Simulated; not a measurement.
# Ta2F: a trial structure relaxed

Where does Ta2F go from the start given, anti-rutile type (P4_2/mnm, No. 136)?

Method: DFT PBE, scalar-relativistic, plane waves, PAW.

1 further run of the same task is left out (set aside as unsound or not needed).

### Step 1. Starting point

It takes space group P4_2/mnm (No. 136, tetragonal). Conventional cell: a = 5.255 Å, b = 5.255 Å, c = 3.385 Å, α = 90.00°, β = 90.00°, γ = 90.00°. Ta (site symmetry m2m) is surrounded by 3 F at 2.22 to 2.27 Å. F (site symmetry mmm) has 6 Ta at 2.22 to 2.27 Å as nearest neighbours.

Structure file:

```
CELL_PARAMETERS angstrom
5.25511 0.00000 0.00000
0.00000 5.25511 0.00000
0.00000 0.00000 3.38482
ATOMIC_POSITIONS crystal
Ta 0.30600 0.30600 0.00000
Ta 0.19400 0.80600 0.50000
Ta 0.69400 0.69400 0.00000
Ta 0.80600 0.19400 0.50000
F 0.00000 0.00000 0.00000
F 0.50000 0.50000 0.50000
```

### Step 2. Quick check of gap, pressure and forces

Contents of input.yaml:

```yaml
crystal:
  lattice:
    - [5.2551136619, 0.0, 0.0]
    - [0.0, 5.2551136619, 0.0]
    - [0.0, 0.0, 3.3848239716]
  atoms:
    - { symbol: Ta, position: [0.306, 0.306, 0.0] }
    - { symbol: Ta, position: [0.194, 0.806, 0.5] }
    - { symbol: Ta, position: [0.694, 0.694, 0.0] }
    - { symbol: Ta, position: [0.806, 0.194, 0.5] }
    - { symbol: F, position: [0.0, 0.0, 0.0] }
    - { symbol: F, position: [0.5, 0.5, 0.5] }
basis:
  ecutwfc: 420
kpoints:
  mp_grid: { grid: [4, 4, 6] }
hamiltonian:
  xc: pbe
scf:
  occupations: { method: gaussian, width: 0.1 }
  lower_state_search: "off"
output:
  forces: true
  stress: true
  eigenvalues: true
```

Launch:

```console
$ dft run input.yaml --threads 1 --pin off --max-ram 2560MiB --backend cpu --events-out ev --progress --plain --runs-dir out
```

The log of the run, cut to the lines that bear on the results:

```text
[...]
SCF converged after 7 iterations
Free energy (F): -41338.876206 eV
[...]
E sigma→0 (E₀):  -41338.866191 eV
Entropy (-TS):   -0.020031 eV (-3.339 meV/atom)
Fermi energy:    16.959237 eV
[...]
--- Forces (eV/Å), atoms counted from 1 ---
  atom   1  Ta    -0.80686816    -0.80686816     0.00000000
  atom   2  Ta     0.80686816    -0.80686816     0.00000000
  atom   3  Ta     0.80686816     0.80686816     0.00000000
  atom   4  Ta    -0.80686816     0.80686816     0.00000000
  atom   5  F      0.00000000    -0.00000000     0.00000000
  atom   6  F      0.00000000     0.00000000     0.00000000
[...]
--- Stress (GPa, compression-positive) ---
       -4.055577       0.000000       0.000000
        0.000000      -4.055577       0.000000
        0.000000       0.000000       8.147656
  P = ⅓ Tr σ = 0.0122 GPa (0.122 kbar)
--- Band table (eV; the first three rows and the last of 24) ---
[...]
```

Run time: 3.6 s. Hardware: 1 thread of Intel Xeon Platinum 8488C (Sapphire Rapids), shared host; peak memory 0.41 GiB.

Read-out: pressure 0.0 GPa, largest force 1.14 eV/Å, gap on this mesh none (metal). With stress or forces this large, a rough relaxation on a coarse mesh goes ahead of the careful one.

### Step 3. A loose first relaxation

input.yaml, as its differences from that of step 2:

```diff
@@ -25 +25,6 @@
   eigenvalues: true
+relax:
+  adjacent_minimum: "off"
+  f_tol: 0.04
+  max_steps: 70
+  cell: { stress_tol: 0.4 }
```

Launch:

```console
$ dft run input.yaml --threads 1 --pin off --max-ram 2560MiB --backend cpu --events-out ev --progress --plain --runs-dir out
```

The log of the run:

```text
Warning: RAYON_NUM_THREADS=1 ignored (pool sized by the plan → 1); use --threads N
Engine: dft, x86_64-unknown-linux-gnu
Pseudopotentials: kind: paw
Pseudopotential: Ta, paw, valence charge 13, recommended cutoff 420 eV (normal), Ta.paw
Pseudopotential: F, paw, valence charge 7, recommended cutoff 420 eV (normal), F.paw
Functional definition: PBE
  parameter kappa = 0.804
  parameter beta = 0.06672455060314922
  exchange = pbe_x(kappa = kappa, mu = beta*pi^2/3)
  correlation = pbe_c(beta = beta)
Crystal: 6 atoms, lattice volume = 93.476 Å³
Basis set: ecut = 420 eV, 1843 PW (Γ), exchange–correlation on 72×72×48 points (8 copies of the dense FFT grid, shifted against one another)
Bands: 40, of which v1, the nominal top of the filled ones, is band 33 counted from 1 (32 counted from 0)
Symmetry: 16 space group operations
Space group: P42/mnm (ITA 136), of the structure as read, at distance tolerance 4.5e-5 Å
k-points: 24 of 96
Non-local potential: Ta, projectors of the file, l = 0: 3, l = 1: 2, l = 2: 2, l = 3: 1
Non-local potential: F, projectors of the file, l = 0: 2, l = 1: 2, l = 2: 1
PAW form: soft (Blöchl's): semilocal exchange-correlation on the pseudo side does not see the compensation charge
PAW one-centre angular grid: Ta, 590 points (default); XC on 64 Gauss nodes
PAW one-centre angular grid: F, 110 points (default); XC on 64 Gauss nodes
Initial density: superposition of atomic densities (neutral atoms: chi_scale 0, normalization atom), corrected by the library's trained network
Initial wavefunctions: pseudopotential atomic-orbital guess
Functional: x = pbe(κ = 0.804, μ = 0.2195149727645171), c = pbe(β = 0.06672455060314922)
SCF iter   1: F=—  HF=-41338.889477 eV  |F-HF|=—  |Δ(HF+E_count)|=         —  Δρ=1.05e-2  dr2=6.36e-2  ethr=1.77e-3  ⟨swp⟩=4.1  Hψ=3672  notcnv=0
preconditioner: auto → Kerker (q_TF=auto, 2.575 Å⁻¹)  [metal: Δε(μ)=0.040 eV  Ē_g=6.848 eV  σ=0.100 eV  W_gap=0.22  n_scr=30 (ndim 8)  ℏωp=21.0 eV  f_vac=0.000  D(μ)=3.95/eV (n_scr^D=38)]
SCF iter   2: F=—  HF=-41338.880550 eV  |F-HF|=—  |Δ(HF+E_count)|=   8.93e-3  Δρ=6.21e-3  dr2=2.41e-2  ethr=9.63e-5  ⟨swp⟩=1.0  Hψ=1152  notcnv=0
SCF iter   3: F=—  HF=-41338.876062 eV  |F-HF|=—  |Δ(HF+E_count)|=   4.49e-3  Δρ=6.73e-4  dr2=3.70e-4  ethr=3.65e-5  ⟨swp⟩=2.0  Hψ=1131  notcnv=0
SCF iter   4: F=—  HF=-41338.875995 eV  |F-HF|=—  |Δ(HF+E_count)|=   6.78e-5  Δρ=1.82e-4  dr2=2.39e-5  ethr=5.61e-7  ⟨swp⟩=2.2  Hψ=1260  notcnv=0
SCF iter   5: F=—  HF=-41338.876208 eV  |F-HF|=—  |Δ(HF+E_count)|=   2.13e-4  Δρ=1.04e-4  dr2=4.22e-6  ethr=3.62e-8  ⟨swp⟩=2.0  Hψ=1331  notcnv=0
SCF iter   6: F=—  HF=-41338.876206 eV  |F-HF|=—  |Δ(HF+E_count)|=   1.19e-6  Δρ=1.61e-5  dr2=2.97e-7  ethr=6.39e-9  ⟨swp⟩=2.0  Hψ=1195  notcnv=0
SCF iter   7: F=-41338.876206 eV  HF=-41338.876206 eV  |F-HF|=1.01e-8  |Δ(HF+E_count)|=   4.74e-8  Δρ=3.91e-6  dr2=1.69e-8  ethr=1.52e-10  ⟨swp⟩=8.8  Hψ=3664  notcnv=0
SCF 1 converged in 7 iterations: F = -41338.876206 eV  dr2 = 1.69e-8
relax step   1: F+E_penalty+E_count = -41338.87620640 eV  Δ(F+E_penalty+E_count) = +0.000e0 eV  max|allowed force component| = 8.069e-1 eV/Å  Δτ_max = 0.0000 Å  P = +0.012 GPa  Ω = 93.476 Å³  (7 SCF iters, dr2 threshold 1.00e-7 eV, accepted)
Crystal: 6 atoms, lattice volume = 91.502 Å³
Basis set: ecut = 420 eV, 1787 PW (Γ), exchange–correlation on 72×72×48 points (8 copies of the dense FFT grid, shifted against one another)
Initial density: handed on by an earlier stage of this run
Initial wavefunctions: those handed on with the density
iter 1 solved again at ethr=9.55e-5 eV; its pass at ethr=3.10e-3 eV (dr2=6.30e-2 eV) is discarded
SCF iter   1: F=—  HF=-41339.243516 eV  |F-HF|=—  |Δ(HF+E_count)|=         —  Δρ=8.85e-3  dr2=6.32e-2  ethr=9.55e-5  ⟨swp⟩=1.0  Hψ=5479  notcnv=0
preconditioner: auto → Kerker (q_TF=auto, 2.584 Å⁻¹)  [metal: Δε(μ)=0.017 eV  Ē_g=6.910 eV  σ=0.100 eV  W_gap=0.10  n_scr=30 (ndim 8)  ℏωp=21.3 eV  f_vac=0.000  D(μ)=3.84/eV (n_scr^D=38)]
SCF iter   2: F=—  HF=-41339.232553 eV  |F-HF|=—  |Δ(HF+E_count)|=   1.10e-2  Δρ=4.86e-3  dr2=2.27e-2  ethr=9.55e-5  ⟨swp⟩=1.0  Hψ=960  notcnv=0
SCF iter   3: F=—  HF=-41339.225910 eV  |F-HF|=—  |Δ(HF+E_count)|=   6.64e-3  Δρ=1.23e-3  dr2=2.02e-3  ethr=3.44e-5  ⟨swp⟩=2.2  Hψ=1221  notcnv=0
SCF iter   4: F=—  HF=-41339.225398 eV  |F-HF|=—  |Δ(HF+E_count)|=   5.12e-4  Δρ=4.77e-4  dr2=1.48e-4  ethr=3.05e-6  ⟨swp⟩=2.0  Hψ=1284  notcnv=0
SCF iter   5: F=—  HF=-41339.225427 eV  |F-HF|=—  |Δ(HF+E_count)|=   2.85e-5  Δρ=5.38e-5  dr2=1.74e-6  ethr=2.24e-7  ⟨swp⟩=2.1  Hψ=1307  notcnv=0
SCF iter   6: F=-41339.225427 eV  HF=-41339.225427 eV  |F-HF|=2.55e-8  |Δ(HF+E_count)|=   4.60e-7  Δρ=1.01e-5  dr2=1.01e-7  ethr=9.09e-10  ⟨swp⟩=7.0  Hψ=3970  notcnv=0
SCF 2 converged in 6 iterations: F = -41339.225427 eV  dr2 = 1.01e-7
relax step   2: F+E_penalty+E_count = -41339.22542739 eV  Δ(F+E_penalty+E_count) = -3.492e-1 eV  max|allowed force component| = 4.067e-1 eV/Å  Δτ_max = 0.0453 Å  P = +3.018 GPa  Ω = 91.502 Å³  energy of the carried Pulay correction = +3.526e-3 eV  (6 SCF iters, dr2 threshold 6.00e-7 eV, accepted)
Crystal: 6 atoms, lattice volume = 96.454 Å³
Basis set: ecut = 420 eV, 1885 PW (Γ), exchange–correlation on 72×72×48 points (8 copies of the dense FFT grid, shifted against one another)
iter 1 solved again at ethr=2.78e-4 eV; its pass at ethr=3.10e-3 eV (dr2=1.83e-1 eV) is discarded
SCF iter   1: F=—  HF=-41339.293184 eV  |F-HF|=—  |Δ(HF+E_count)|=         —  Δρ=1.35e-2  dr2=1.84e-1  ethr=2.78e-4  ⟨swp⟩=1.0  Hψ=5075  notcnv=0
preconditioner: auto → Kerker (q_TF=auto, 2.561 Å⁻¹)  [metal: Δε(μ)=0.037 eV  Ē_g=6.746 eV  σ=0.100 eV  W_gap=0.20  n_scr=30 (ndim 8)  ℏωp=20.7 eV  f_vac=0.000  D(μ)=3.30/eV (n_scr^D=30)]
SCF iter   2: F=—  HF=-41339.255070 eV  |F-HF|=—  |Δ(HF+E_count)|=   3.81e-2  Δρ=6.35e-3  dr2=4.68e-2  ethr=2.78e-4  ⟨swp⟩=2.0  Hψ=1440  notcnv=0
SCF iter   3: F=—  HF=-41339.240965 eV  |F-HF|=—  |Δ(HF+E_count)|=   1.41e-2  Δρ=1.91e-3  dr2=5.71e-3  ethr=7.09e-5  ⟨swp⟩=2.1  Hψ=1280  notcnv=0
SCF iter   4: F=—  HF=-41339.239168 eV  |F-HF|=—  |Δ(HF+E_count)|=   1.80e-3  Δρ=4.71e-4  dr2=1.77e-4  ethr=8.66e-6  ⟨swp⟩=2.0  Hψ=1321  notcnv=0
SCF iter   5: F=—  HF=-41339.239266 eV  |F-HF|=—  |Δ(HF+E_count)|=   9.75e-5  Δρ=5.68e-5  dr2=3.17e-6  ethr=2.68e-7  ⟨swp⟩=2.8  Hψ=1663  notcnv=0
SCF iter   6: F=-41339.239265 eV  HF=-41339.239265 eV  |F-HF|=1.98e-8  |Δ(HF+E_count)|=   3.77e-7  Δρ=1.23e-5  dr2=1.19e-7  ethr=9.09e-10  ⟨swp⟩=7.5  Hψ=4226  notcnv=0
SCF 3 converged in 6 iterations: F = -41339.239265 eV  dr2 = 1.19e-7
relax step   3: F+E_penalty+E_count = -41339.23926516 eV  Δ(F+E_penalty+E_count) = -1.384e-2 eV  max|allowed force component| = 1.526e-1 eV/Å  Δτ_max = 0.0602 Å  P = -4.913 GPa  Ω = 96.454 Å³  energy of the carried Pulay correction = -5.181e-3 eV  (6 SCF iters, dr2 threshold 6.00e-7 eV, accepted)
[... 11 lines left out ...]
relax step   4: F+E_penalty+E_count = -41339.30801982 eV  Δ(F+E_penalty+E_count) = -6.875e-2 eV  max|allowed force component| = 5.081e-2 eV/Å  Δτ_max = 0.0095 Å  P = +0.763 GPa  Ω = 92.898 Å³  energy of the carried Pulay correction = +1.025e-3 eV  (6 SCF iters, dr2 threshold 6.00e-7 eV, accepted)
[... 12 lines left out ...]
relax step   5: F+E_penalty+E_count = -41339.31006057 eV  Δ(F+E_penalty+E_count) = -2.041e-3 eV  max|allowed force component| = 4.188e-2 eV/Å  Δτ_max = 0.0037 Å  P = -0.365 GPa  Ω = 93.350 Å³  energy of the carried Pulay correction = +2.233e-4 eV  (6 SCF iters, dr2 threshold 6.00e-7 eV, accepted)
[... 12 lines left out ...]
relax step   6: F+E_penalty+E_count = -41339.31082301 eV  Δ(F+E_penalty+E_count) = -7.624e-4 eV  max|allowed force component| = 2.351e-2 eV/Å  Δτ_max = 0.0099 Å  P = +0.011 GPa  Ω = 93.142 Å³  energy of the carried Pulay correction = +5.919e-4 eV  (6 SCF iters, dr2 threshold 5.69e-7 eV, accepted)
[... 12 lines left out ...]
relax step   7: F+E_penalty+E_count = -41339.31512773 eV  Δ(F+E_penalty+E_count) = -4.305e-3 eV  max|allowed force component| = 2.308e-2 eV/Å  Δτ_max = 0.0000 Å  P = +0.070 GPa  Ω = 93.142 Å³  stress off target by 4.19e-1 GPa  SCF on the basis re-selected at this cell (its energy is not comparable with the rows above)  (6 SCF iters)
[... 13 lines left out ...]
relax step   8: F+E_penalty+E_count = -41339.31638561 eV  Δ(F+E_penalty+E_count) = -1.258e-3 eV  max|allowed force component| = 1.356e-3 eV/Å  Δτ_max = 0.0067 Å  P = +0.059 GPa  Ω = 93.214 Å³  energy of the carried Pulay correction = -1.249e-4 eV  (6 SCF iters, dr2 threshold 4.38e-7 eV, accepted)
iter 1 solved again at ethr=2.04e-8 eV; its pass at ethr=3.10e-3 eV (dr2=1.35e-5 eV) is discarded
SCF iter   1: F=—  HF=-41339.316504 eV  |F-HF|=—  |Δ(HF+E_count)|=         —  Δρ=1.40e-4  dr2=5.21e-7  ethr=2.04e-8  ⟨swp⟩=4.1  Hψ=6694  notcnv=0
preconditioner: auto → Kerker (q_TF=auto, 2.576 Å⁻¹)  [metal: Δε(μ)=0.023 eV  Ē_g=6.831 eV  σ=0.100 eV  W_gap=0.13  n_scr=30 (ndim 8)  ℏωp=21.1 eV  f_vac=0.000  D(μ)=2.82/eV (n_scr^D=18)]
SCF iter   2: F=—  HF=-41339.316604 eV  |F-HF|=—  |Δ(HF+E_count)|=   9.96e-5  Δρ=7.09e-5  dr2=1.34e-7  ethr=7.89e-10  ⟨swp⟩=2.0  Hψ=1618  notcnv=0
iter 3 did not close the SCF: its close was put off for the readings that it lacked (scf_convergence_deferred on its scf_iter line)
SCF iter   3: F=-41339.316615 eV  HF=-41339.316615 eV  |F-HF|=3.38e-9  |Δ(HF+E_count)|=   1.16e-5  Δρ=1.84e-6  dr2=8.66e-10  ethr=2.04e-10  ⟨swp⟩=2.0  Hψ=1136  notcnv=0
iter 4 did not close the SCF: its close was put off for the readings that it lacked (scf_convergence_deferred on its scf_iter line)
SCF iter   4: F=-41339.316615 eV  HF=-41339.316615 eV  |F-HF|=1.67e-10  |Δ(HF+E_count)|=   3.43e-9  Δρ=5.73e-7  dr2=1.46e-10  ethr=1.31e-12  ⟨swp⟩=2.0  Hψ=1334  notcnv=0
iter 5 did not close the SCF: its close was put off for the readings that it lacked (scf_convergence_deferred on its scf_iter line)
SCF iter   5: F=-41339.316615 eV  HF=-41339.316615 eV  |F-HF|=1.46e-11  |Δ(HF+E_count)|=  2.11e-10  Δρ=1.48e-7  dr2=1.36e-11  ethr=1.00e-12  ⟨swp⟩=1.0  Hψ=960  notcnv=0
SCF iter   6: F=-41339.316615 eV  HF=-41339.316615 eV  |F-HF|=1.46e-11  |Δ(HF+E_count)|=  2.18e-11  Δρ=6.06e-8  dr2=1.57e-12  ethr=1.00e-12  ⟨swp⟩=2.2  Hψ=2271  notcnv=0
SCF 9 converged in 6 iterations: F = -41339.316615 eV  dr2 = 1.57e-12
relax step   9: F+E_penalty+E_count = -41339.31661511 eV  Δ(F+E_penalty+E_count) = -2.295e-4 eV  max|allowed force component| = 1.284e-3 eV/Å  Δτ_max = 0.0000 Å  P = +0.062 GPa  Ω = 93.214 Å³  stress off target by 1.47e-1 GPa  SCF on the basis re-selected at this cell (its energy is not comparable with the rows above)  (6 SCF iters)
basis re-selected at this cell: Δ(F+E_penalty+E_count) = -2.295e-4 eV, ΔP = +0.003 GPa vs the last step (what re-selecting the basis moved, of the pressure what is left beyond the Pulay correction that the steps carried, after the strain that the cell walked since its last selection, with what the two solves' SCF thresholds leave and, on support functions, any second-order correction that the steps lacked; it is no measure of the basis error at this ecutwfc). This SCF's stress stands 1.47e-1 GPa from its target on what of the cell is left free (relax.cell.stress_tol is 4.00e-1 GPa) and its largest allowed force component is 1.28e-3 eV/Å (relax.f_tol is 4.00e-2 eV/Å): within both
SCF converged after 6 iterations
Free energy (F): -41339.316615 eV
Harris-Foulkes:  -41339.316615 eV  (|F-HF|=1.46e-11)
Internal energy: -41339.302497 eV  (E = F + TS)
E sigma→0 (E₀):  -41339.309556 eV
Entropy (-TS):   -0.014118 eV (-2.353 meV/atom)
Fermi energy:    17.138116 eV
--- Per-component energies (eV) ---
  E_band       = -558.176768
  E_kinetic    = 1875.416549
  E_local      = -3609.435363  (includes V_loc(G=0)·N_el)
  E_nonlocal   = 202.506749
  E_hartree    = 1285.009623
  E_xc         = -1029.172193
  E_vxc        = -1015.417354  (∫ρ·V_xc dr)
  E_paw        = -33985.743267  (= ΣΔE_a)
  E_vpaw       = -581.271447  (= ΣTr[D̂ρ^β])
  E_aug_tail   = 0.004865  (compensation charges beyond the density's cutoff)
  E_ewald      = -6077.889460
  E_smearing   = -0.014118  (= −TS)
  E_closure    = 0.000000  (closes the sum)
  Σ components = -41339.316615   (vs F -41339.316615, Δ=0.00e0)
--- Forces (eV/Å), atoms counted from 1 ---
  atom   1  Ta     0.00128416     0.00128416     0.00000000
  atom   2  Ta    -0.00128416     0.00128416     0.00000000
  atom   3  Ta    -0.00128416    -0.00128416     0.00000000
  atom   4  Ta     0.00128416    -0.00128416     0.00000000
  atom   5  F      0.00000000    -0.00000000     0.00000000
  atom   6  F      0.00000000     0.00000000     0.00000000
  max |Σ_I F_I| component: 1.04e-17 eV/Å
--- Stress (GPa, compression-positive) ---
        0.020054       0.000000       0.000000
        0.000000       0.020054       0.000000
        0.000000       0.000000       0.147009
  P = ⅓ Tr σ = 0.0624 GPa (0.624 kbar)
--- Band table (eV; the first three rows and the last of 24) ---
  k-point 0: bands = ["-51.8292", "-51.7834", "-51.7834", "-51.7703", "-19.1826", "-18.4747", "-18.4747", "-18.4694", "-18.4127", "-18.2704", "-18.2606", "-18.2606", "-18.1404", "-17.9542", "-17.9542", "-17.8362", "-11.9419", "-11.2460", "5.7642", "5.7642", "5.8032", "6.4592", "6.4592", "6.7280", "10.4457", "13.5151", "14.4342", "14.4342", "15.1526", "15.3741", "16.1408", "16.2062", "16.2062", "16.6599", "17.3730", "18.1246", "18.1842", "18.8594", "18.8594", "20.3487"]
  k-point 1: bands = ["-51.8246", "-51.7828", "-51.7828", "-51.7736", "-19.1352", "-18.4747", "-18.4625", "-18.4564", "-18.4564", "-18.2864", "-18.2864", "-18.2402", "-18.1992", "-17.9679", "-17.9679", "-17.8640", "-11.8728", "-11.2745", "5.7482", "5.8562", "5.8562", "6.4881", "6.4881", "6.6166", "11.0014", "13.7447", "14.2446", "14.2446", "15.0927", "15.4531", "15.7517", "16.6610", "16.6610", "17.0269", "17.4192", "17.7790", "18.6412", "18.8580", "18.8580", "19.0984"]
  k-point 2: bands = ["-51.8126", "-51.7831", "-51.7816", "-51.7816", "-19.0044", "-18.6132", "-18.4680", "-18.4158", "-18.4158", "-18.3376", "-18.3376", "-18.3156", "-18.1583", "-17.9997", "-17.9997", "-17.9410", "-11.7057", "-11.3651", "5.7631", "6.0023", "6.0023", "6.3293", "6.5671", "6.5671", "12.2992", "14.0576", "14.2102", "14.2102", "14.7281", "15.0874", "16.2440", "17.1254", "17.1329", "17.1329", "17.3295", "17.8161", "18.3956", "18.9688", "18.9688", "19.5204"]
  k-point 23: bands = ["-51.7958", "-51.7958", "-51.7823", "-51.7823", "-18.9674", "-18.9674", "-18.4854", "-18.4854", "-18.3886", "-18.3886", "-18.2443", "-18.2443", "-17.9912", "-17.9912", "-17.9513", "-17.9513", "-11.5353", "-11.5353", "5.9895", "5.9895", "6.0130", "6.0130", "6.6021", "6.6021", "13.2217", "13.2217", "14.6530", "14.6530", "15.0623", "15.0623", "15.4711", "15.4711", "17.5343", "17.5343", "17.9064", "17.9064", "18.9832", "18.9832", "19.0672", "19.0672"]
--- Relaxed structure (7 steps of the walk, 7 accepted, 2 SCFs on fresh bases) ---
  F+E_penalty+E_count = -41339.31661511 eV   max|allowed force component| = 1.284e-3 eV/Å   (the final SCF, on the basis selected at the relaxed cell)
  cell:  # Å, volume = 93.2145 Å³
    - [5.115625405424991, 1.5331872418895263e-33, 0.0]
    - [1.5331872418895263e-33, 5.115625405424991, 0.0]
    - [0.0, 0.0, 3.5619337425622652]
  atoms:
    - { symbol: Ta, position: [0.29316034393203416, 0.29316034393203416, 0.0] }
    - { symbol: Ta, position: [0.20683965606796587, 0.793160343932034, 0.5] }
    - { symbol: Ta, position: [0.7068396560679658, 0.7068396560679658, 0.0] }
    - { symbol: Ta, position: [0.793160343932034, 0.20683965606796587, 0.5] }
    - { symbol: F, position: [-2.200679931439855e-19, 2.475764922869814e-19, 0.0] }
    - { symbol: F, position: [0.5, 0.5, 0.5] }
```

Run time: 42 s. Hardware: 1 thread of Intel Xeon Platinum 8488C (Sapphire Rapids), shared host; peak memory 0.43 GiB.

Relaxation path:

| step | E - E(step 1) (eV/cell) | largest force component (eV/Å) | pressure (GPa) | volume (Å³) |
| --- | --- | --- | --- | --- |
| 1 | 0.0000 | 0.8069 | 0.01 | 93.48 |
| 2 | -0.3492 | 0.4067 | 3.02 | 91.50 |
| 3 | -0.3631 | 0.1526 | -4.91 | 96.45 |
| 4 | -0.4318 | 0.0508 | 0.76 | 92.90 |
| 5 | -0.4339 | 0.0419 | -0.37 | 93.35 |
| 6 | -0.4346 | 0.0235 | 0.01 | 93.14 |
| 7 | -0.4389 | 0.0231 | 0.07 | 93.14 |
| 8 | -0.4402 | 0.0014 | 0.06 | 93.21 |
| 9 | -0.4404 | 0.0013 | 0.06 | 93.21 |

Step 1 is the start. Steps 7, 9 each repeat the geometry before them on a plane-wave basis chosen anew, so the energy can jump there without any move.

|  | before | after | change |
| --- | --- | --- | --- |
| a (Å) | 5.255 | 5.116 | -2.7 % |
| b (Å) | 5.255 | 5.116 | -2.7 % |
| c (Å) | 3.385 | 3.562 | +5.2 % |
| volume (Å³/atom) | 15.58 | 15.54 | -0.3 % |
| shortest distance (Å) | 2.223 | 2.121 | -4.6 % |
| space group (0.01 Å) | P4_2/mnm | P4_2/mnm | same |

Forces and stress were held to the start's 16 operations: a distortion of lower symmetry was not tested.

[end of part 1 of 3]
